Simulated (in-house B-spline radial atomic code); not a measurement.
**Fl³⁺: excited configurations**

Wanted: excitation energies of Fl³⁺ as differences of total energies (ΔSCF).

Method: Dirac-Hartree-Fock, average of configuration, Fermi nucleus, basis-set limit. Code: in-house B-spline radial atomic code version 1.

**1. The system**

* element: flerovium (Z = 114)
* charge: +3
* electrons: 111
* configuration: [Rn] 5f14 6d10 7s1
* Hamiltonian: Dirac-Coulomb
* nucleus: Fermi, rms radius 6.104 fm

Outer shells as boxes (Hund's rule):

[Rn] 5f14 6d10 7s1
```
[Rn] core
5f [↑↓][↑↓][↑↓][↑↓][↑↓][↑↓][↑↓]
6d [↑↓][↑↓][↑↓][↑↓][↑↓]
7s [↑ ]
```

The boxes draw the filling by Hund's rule, which heavy ions in jj coupling don't follow; these runs average over all states of the configuration.

The configuration is taken from the isoelectronic series, and need not be the lowest at this charge.

The run's settings:

```ini
Z = 114
electrons = 111.0
configuration = [Rn] 5f14 6d10 7s1
hamiltonian = dirac
method = hf
spin_polarised = False
nucleus = fermi
rms_radius = 6.103572572549927
mass_number = 290
atomic_mass = 290.191875
speed_of_light = 137.035999084
```

From the earlier run of the reference: total energy -49713.921396 hartree. Levels, eight at most:

```csv
orbital,occupation,energy (eV),<r> (bohr)
6s1/2,2,-210.40,0.8969
6p1/2,2,-165.00,0.9511
5f5/2,6,-145.99,0.6667
5f7/2,8,-138.35,0.6820
6p3/2,4,-109.64,1.169
6d3/2,4,-53.215,1.437
6d5/2,6,-48.722,1.531
7s1/2,1,-45.114,2.044
```

**2. Configuration [Xe] 4f14 5d8 5f14 6s2 6p6 6d10 7s2 9d1**

The settings differ from step 1 so:

```diff
@@ -2,3 +2,3 @@
 electrons = 111.0
-configuration = [Rn] 5f14 6d10 7s1
+configuration = [Xe] 4f14 5d8 5f14 6s2 6p6 6d10 7s2 9d1
 hamiltonian = dirac
```

From the run's result record (rounded, not every field):

```text
{
  "status": "converged",
  "iterations": 10,
  "energy [hartree]": {"total": -49688.692209, "kinetic": 72356.2524186, "nuclear": -138691.160855, "coulomb": 17339.3081463, "exact_exchange": -693.091918689},
  "breit [hartree]": {"gaunt": 95.22979, "retardation": -9.563065, "frequency_dependence": -2.757707},
  "qed [hartree]": {"uehling": -35.48936, "wichmann_kroll": 2.262453},
  "recoil [hartree]": 0.04405946,
  "orbitals [hartree, bohr; first row names the columns]": [
    ["name", "occ", "eps", "<r>"],
    ["1s1/2", 2.0, -7427.1377, 0.0094847],
    ["2s1/2", 2.0, -1533.5226, 0.038857],
    ["2p1/2", 2.0, -1494.4745, 0.029976],
    ["2p3/2", 4.0, -1052.7497, 0.043709],
    ["3s1/2", 2.0, -418.7563, 0.10332],
    ["3p1/2", 2.0, -399.59351, 0.095346],
    ["3p3/2", 4.0, -291.74033, 0.11974],
    ["3d3/2", 4.0, -261.80065, 0.10208],
    ["3d5/2", 6.0, -243.90342, 0.10864],
    ["4s1/2", 2.0, -124.70881, 0.22189],
    ["4p1/2", 2.0, -115.21539, 0.21724],
    ["4p3/2", 4.0, -84.033413, 0.26066],
    ["4d3/2", 4.0, -69.248728, 0.25224],
    ["4d5/2", 6.0, -64.288311, 0.26378],
    ["5s1/2", 2.0, -35.555582, 0.43876],
    ["5p1/2", 2.0, -31.155167, 0.445],
    ["5p3/2", 4.0, -22.086698, 0.52712],
    ["4f5/2", 6.0, -44.97406, 0.24259],
    ["4f7/2", 8.0, -43.523672, 0.24791],
    ["5d3/2", 3.2, -15.732471, 0.5568],
    ["5d5/2", 4.8, -14.43032, 0.58082],
    ["5f5/2", 6.0, -6.5235641, 0.65097],
    ["5f7/2", 8.0, -6.2291783, 0.66473],
    ["6s1/2", 2.0, -8.7128724, 0.87845],
    ["6p1/2", 2.0, -6.9901981, 0.92897],
    ["6p3/2", 4.0, -4.8138381, 1.1307],
    ["6d3/2", 4.0, -2.5958796, 1.3429],
    ["6d5/2", 6.0, -2.3968657, 1.4209],
    ["7s1/2", 2.0, -2.0707365, 1.9121],
    ["9d3/2", 0.4, -0.26551069, 10.693],
    ["9d5/2", 0.6, -0.26066063, 10.907]
  ],
  "sum_r [bohr^k]": {"-1": 1217.666, "1": 64.56863, "2": 184.8078},
  "energy_minus_base [hartree]": 25.2291868
}
```

Wall time 1.8 s (1 thread, shared host).

energy_minus_base is the energy less that of the reference run.

**3. [Xe] 4f14 5d9 5f14 5g1 6s2 6p6 6d9 6f1 7s1**

The settings differ from step 2 so:

```diff
@@ -2,3 +2,3 @@
 electrons = 111.0
-configuration = [Xe] 4f14 5d8 5f14 6s2 6p6 6d10 7s2 9d1
+configuration = [Xe] 4f14 5d9 5f14 5g1 6s2 6p6 6d9 6f1 7s1
 hamiltonian = dirac
```

Main fields:

```text
{
  "status": "converged",
  "iterations": 13,
  "energy [hartree]": {"total": -49699.425018, "kinetic": 72363.8405973, "nuclear": -138747.480035, "coulomb": 17378.5835642, "exact_exchange": -694.369144707},
  "breit [hartree]": {"gaunt": 95.24392, "retardation": -9.565628, "frequency_dependence": -2.757631},
  "qed [hartree]": {"uehling": -35.48444, "wichmann_kroll": 2.262162},
  "recoil [hartree]": 0.04403928,
  "orbitals [hartree, bohr; first row names the columns]": [
    ["name", "occ", "eps", "<r>"],
    ["1s1/2", 2.0, -7426.6069, 0.0094847],
    ["2s1/2", 2.0, -1532.9831, 0.038857],
    ["2p1/2", 2.0, -1493.9358, 0.029976],
    ["2p3/2", 4.0, -1052.2154, 0.04371],
    ["3s1/2", 2.0, -418.25815, 0.10333],
    ["3p1/2", 2.0, -399.09319, 0.09535],
    ["3p3/2", 4.0, -291.25067, 0.11974],
    ["3d3/2", 4.0, -261.30467, 0.10208],
    ["3d5/2", 6.0, -243.41054, 0.10864],
    ["4s1/2", 2.0, -124.25036, 0.22191],
    ["4p1/2", 2.0, -114.76013, 0.21726],
    ["4p3/2", 4.0, -83.585683, 0.26072],
    ["4d3/2", 4.0, -68.805868, 0.25235],
    ["4d5/2", 6.0, -63.847961, 0.2639],
    ["5s1/2", 2.0, -35.195397, 0.43961],
    ["5p1/2", 2.0, -30.82, 0.44599],
    ["5p3/2", 4.0, -21.806815, 0.52869],
    ["4f5/2", 6.0, -44.522726, 0.24271],
    ["4f7/2", 8.0, -43.073281, 0.24805],
    ["5d3/2", 3.6, -14.799454, 0.54292],
    ["5d5/2", 5.4, -13.5641, 0.56825],
    ["5f5/2", 6.0, -6.283934, 0.65758],
    ["5f7/2", 8.0, -5.9965454, 0.67198],
    ["5g7/2", 0.44444, -0.32452668, 6.6525],
    ["5g9/2", 0.55556, -0.32462989, 6.647],
    ["6s1/2", 2.0, -8.546454, 0.88621],
    ["6p1/2", 2.0, -6.8425311, 0.936],
    ["6p3/2", 4.0, -4.712173, 1.1388],
    ["6d3/2", 3.6, -3.1799528, 1.3733],
    ["6d5/2", 5.4, -2.9339773, 1.449],
    ["6f5/2", 0.42857, -0.73959018, 2.8252],
    ["6f7/2", 0.57143, -0.73931471, 2.8428],
    ["7s1/2", 1.0, -2.0725886, 1.9128]
  ],
  "sum_r [bohr^k]": {"-1": 1218.159, "1": 60.81853, "2": 106.577},
  "energy_minus_base [hartree]": 14.4963778
}
```

It took 2.8 s on 1 thread, shared host.

**4. [Rn] 5f14 6d9 7p1 8p1**

The settings differ from step 3 so:

```diff
@@ -2,3 +2,3 @@
 electrons = 111.0
-configuration = [Xe] 4f14 5d9 5f14 5g1 6s2 6p6 6d9 6f1 7s1
+configuration = [Rn] 5f14 6d9 7p1 8p1
 hamiltonian = dirac
```

Main fields:

```text
{
  "status": "converged",
  "iterations": 13,
  "energy [hartree]": {"total": -49712.0569072, "kinetic": 72373.8211245, "nuclear": -138836.002004, "coulomb": 17447.3431207, "exact_exchange": -697.219148351},
  "breit [hartree]": {"gaunt": 95.26322, "retardation": -9.568869, "frequency_dependence": -2.757652},
  "qed [hartree]": {"uehling": -35.47953, "wichmann_kroll": 2.261875},
  "recoil [hartree]": 0.04401935,
  "orbitals [hartree, bohr; first row names the columns]": [
    ["name", "occ", "eps", "<r>"],
    ["1s1/2", 2.0, -7425.7945, 0.0094847],
    ["2s1/2", 2.0, -1532.1679, 0.038857],
    ["2p1/2", 2.0, -1493.1204, 0.029977],
    ["2p3/2", 4.0, -1051.4068, 0.043711],
    ["3s1/2", 2.0, -417.49375, 0.10333],
    ["3p1/2", 2.0, -398.32622, 0.095355],
    ["3p3/2", 4.0, -290.49551, 0.11975],
    ["3d3/2", 4.0, -260.54217, 0.10209],
    ["3d5/2", 6.0, -242.6514, 0.10865],
    ["4s1/2", 2.0, -123.52859, 0.22194],
    ["4p1/2", 2.0, -114.04216, 0.21728],
    ["4p3/2", 4.0, -82.874812, 0.26077],
    ["4d3/2", 4.0, -68.100553, 0.25213],
    ["4d5/2", 6.0, -63.144913, 0.26366],
    ["5s1/2", 2.0, -34.574371, 0.44046],
    ["5p1/2", 2.0, -30.225122, 0.44697],
    ["5p3/2", 4.0, -21.266371, 0.5303],
    ["4f5/2", 6.0, -43.807742, 0.24285],
    ["4f7/2", 8.0, -42.359084, 0.24819],
    ["5d3/2", 4.0, -14.839947, 0.55953],
    ["5d5/2", 6.0, -13.558698, 0.58425],
    ["6s1/2", 2.0, -8.142665, 0.89531],
    ["6p1/2", 2.0, -6.4701999, 0.94659],
    ["6p3/2", 4.0, -4.4091954, 1.1556],
    ["5f5/2", 6.0, -5.7883593, 0.66578],
    ["5f7/2", 8.0, -5.5079719, 0.68101],
    ["6d3/2", 3.6, -2.3215948, 1.4012],
    ["6d5/2", 5.4, -2.1445987, 1.4824],
    ["7p1/2", 0.33333, -1.4157639, 2.1483],
    ["7p3/2", 0.66667, -1.113535, 2.6024],
    ["8p1/2", 0.33333, -0.67677387, 4.8716],
    ["8p3/2", 0.66667, -0.59750861, 5.5922]
  ],
  "sum_r [bohr^k]": {"-1": 1218.936, "1": 58.46332, "2": 84.54161},
  "energy_minus_base [hartree]": 1.8644886
}
```

Run time: 2.1 s. Hardware: 1 thread, shared host.

**5. Configuration [Xe] 4f14 5d10 5f14 6s2 6p5 6d10 7p1 9f1**

The settings differ from step 4 so:

```diff
@@ -2,3 +2,3 @@
 electrons = 111.0
-configuration = [Rn] 5f14 6d9 7p1 8p1
+configuration = [Xe] 4f14 5d10 5f14 6s2 6p5 6d10 7p1 9f1
 hamiltonian = dirac
```

Main fields:

```text
{
  "status": "converged",
  "iterations": 9,
  "energy [hartree]": {"total": -49708.845799, "kinetic": 72367.4894192, "nuclear": -138799.579325, "coulomb": 17419.8630609, "exact_exchange": -696.618954116},
  "breit [hartree]": {"gaunt": 95.2471, "retardation": -9.566902, "frequency_dependence": -2.756678},
  "qed [hartree]": {"uehling": -35.47836, "wichmann_kroll": 2.261776},
  "recoil [hartree]": 0.04403261,
  "orbitals [hartree, bohr; first row names the columns]": [
    ["name", "occ", "eps", "<r>"],
    ["1s1/2", 2.0, -7426.0984, 0.0094847],
    ["2s1/2", 2.0, -1532.442, 0.038857],
    ["2p1/2", 2.0, -1493.398, 0.029977],
    ["2p3/2", 4.0, -1051.6775, 0.043711],
    ["3s1/2", 2.0, -417.75584, 0.10333],
    ["3p1/2", 2.0, -398.58734, 0.095355],
    ["3p3/2", 4.0, -290.75672, 0.11975],
    ["3d3/2", 4.0, -260.80555, 0.10209],
    ["3d5/2", 6.0, -242.91455, 0.10865],
    ["4s1/2", 2.0, -123.78809, 0.22194],
    ["4p1/2", 2.0, -114.30061, 0.21729],
    ["4p3/2", 4.0, -83.133077, 0.26078],
    ["4d3/2", 4.0, -68.362477, 0.25212],
    ["4d5/2", 6.0, -63.406908, 0.26365],
    ["5s1/2", 2.0, -34.827764, 0.44047],
    ["5p1/2", 2.0, -30.477614, 0.44725],
    ["5p3/2", 4.0, -21.51698, 0.53076],
    ["4f5/2", 6.0, -44.069326, 0.24284],
    ["4f7/2", 8.0, -42.62084, 0.24818],
    ["5d3/2", 4.0, -15.092794, 0.55847],
    ["5d5/2", 6.0, -13.812906, 0.58313],
    ["5f5/2", 6.0, -6.0331752, 0.66422],
    ["5f7/2", 8.0, -5.753962, 0.67924],
    ["6s1/2", 2.0, -8.3110775, 0.89274],
    ["6p1/2", 1.6667, -6.684931, 0.94429],
    ["6p3/2", 3.3333, -4.6242348, 1.1497],
    ["6d3/2", 4.0, -2.483229, 1.3919],
    ["6d5/2", 6.0, -2.2958241, 1.4723],
    ["7p1/2", 0.33333, -1.5959148, 2.2288],
    ["7p3/2", 0.66667, -1.2812549, 2.7195],
    ["9f5/2", 0.42857, -0.17900461, 15.244],
    ["9f7/2", 0.57143, -0.17854629, 15.298]
  ],
  "sum_r [bohr^k]": {"-1": 1218.616, "1": 68.69717, "2": 318.8644},
  "energy_minus_base [hartree]": 5.07559683
}
```

Wall time 1.8 s (1 thread, shared host).

**6. [Rn] 5f13 5g1 6d10 7d1**

The settings differ from step 5 so:

```diff
@@ -2,3 +2,3 @@
 electrons = 111.0
-configuration = [Xe] 4f14 5d10 5f14 6s2 6p5 6d10 7p1 9f1
+configuration = [Rn] 5f13 5g1 6d10 7d1
 hamiltonian = dirac
```

Main fields:

```text
{
  "status": "converged",
  "iterations": 10,
  "energy [hartree]": {"total": -49708.1104087, "kinetic": 72371.0775999, "nuclear": -138778.040329, "coulomb": 17394.9848082, "exact_exchange": -696.13248824},
  "breit [hartree]": {"gaunt": 95.272, "retardation": -9.570446, "frequency_dependence": -2.758091},
  "qed [hartree]": {"uehling": -35.48012, "wichmann_kroll": 2.261909},
  "recoil [hartree]": 0.04402584,
  "orbitals [hartree, bohr; first row names the columns]": [
    ["name", "occ", "eps", "<r>"],
    ["1s1/2", 2.0, -7426.3077, 0.0094847],
    ["2s1/2", 2.0, -1532.699, 0.038858],
    ["2p1/2", 2.0, -1493.6454, 0.029977],
    ["2p3/2", 4.0, -1051.9422, 0.043712],
    ["3s1/2", 2.0, -418.05815, 0.10333],
    ["3p1/2", 2.0, -398.88714, 0.095356],
    ["3p3/2", 4.0, -291.05965, 0.11975],
    ["3d3/2", 4.0, -261.10288, 0.10209],
    ["3d5/2", 6.0, -243.21404, 0.10865],
    ["4s1/2", 2.0, -124.08308, 0.22192],
    ["4p1/2", 2.0, -114.59663, 0.21726],
    ["4p3/2", 4.0, -83.421692, 0.26074],
    ["4d3/2", 4.0, -68.649615, 0.25207],
    ["4d5/2", 6.0, -63.692415, 0.26359],
    ["5s1/2", 2.0, -35.087069, 0.44],
    ["5p1/2", 2.0, -30.731688, 0.44639],
    ["5p3/2", 4.0, -21.738679, 0.52907],
    ["4f5/2", 6.0, -44.3541, 0.24302],
    ["4f7/2", 8.0, -42.905016, 0.24837],
    ["5d3/2", 4.0, -15.286934, 0.55708],
    ["5d5/2", 6.0, -13.996434, 0.58137],
    ["6s1/2", 2.0, -8.4864007, 0.88984],
    ["6p1/2", 2.0, -6.8046327, 0.93979],
    ["6p3/2", 4.0, -4.6965715, 1.142],
    ["5f5/2", 5.5714, -6.2198676, 0.65936],
    ["5f7/2", 7.4286, -5.9348679, 0.67391],
    ["5g7/2", 0.44444, -0.32756144, 6.528],
    ["5g9/2", 0.55556, -0.32775471, 6.5204],
    ["6d3/2", 4.0, -2.5394777, 1.3676],
    ["6d5/2", 6.0, -2.3509988, 1.4455],
    ["7d3/2", 0.4, -0.79211706, 3.5655],
    ["7d5/2", 0.6, -0.7664741, 3.6909]
  ],
  "sum_r [bohr^k]": {"-1": 1218.427, "1": 61.04524, "2": 108.6345},
  "energy_minus_base [hartree]": 5.81098713
}
```

It took 2.2 s on 1 thread, shared host.

**7. Energies above the reference**

| net move | configuration | energy above the reference (eV) | largest <r> (bohr) |
| --- | --- | --- | --- |
| 6d, 7s → 7p, 8p | [Rn] 5f14 6d9 7p1 8p1 | 50.735 | 5.59 |
| 6p, 7s → 7p, 9f | [Xe] 4f14 5d10 5f14 6s2 6p5 6d10 7p1 9f1 | 138.11 | 15.3 |
| 5f, 7s → 5g, 7d | [Rn] 5f13 5g1 6d10 7d1 | 158.13 | 6.53 |
| 5d, 6d → 5g, 6f | [Xe] 4f14 5d9 5f14 5g1 6s2 6p6 6d9 6f1 7s1 | 394.47 | 6.65 |
| 2×5d → 7s, 9d | [Xe] 4f14 5d8 5f14 6s2 6p6 6d10 7s2 9d1 | 686.52 | 10.9 |

What this shows: At the bottom stands 6d, 7s → 7p, 8p (50.735 eV), at the top 2×5d → 7s, 9d (686.52 eV). Koopmans' estimate of the ionisation threshold is 45.114 eV; 5 configurations exceed it by over 2 % and could autoionise. Two partly filled shells share a symmetry and can mix in the average, which may lower the energy, for: 6d, 7s → 7p, 8p; 6p, 7s → 7p, 9f; 5d, 6d → 5g, 6f; 2×5d → 7s, 9d. These are averages over configurations, without correlation, not spectroscopic levels.
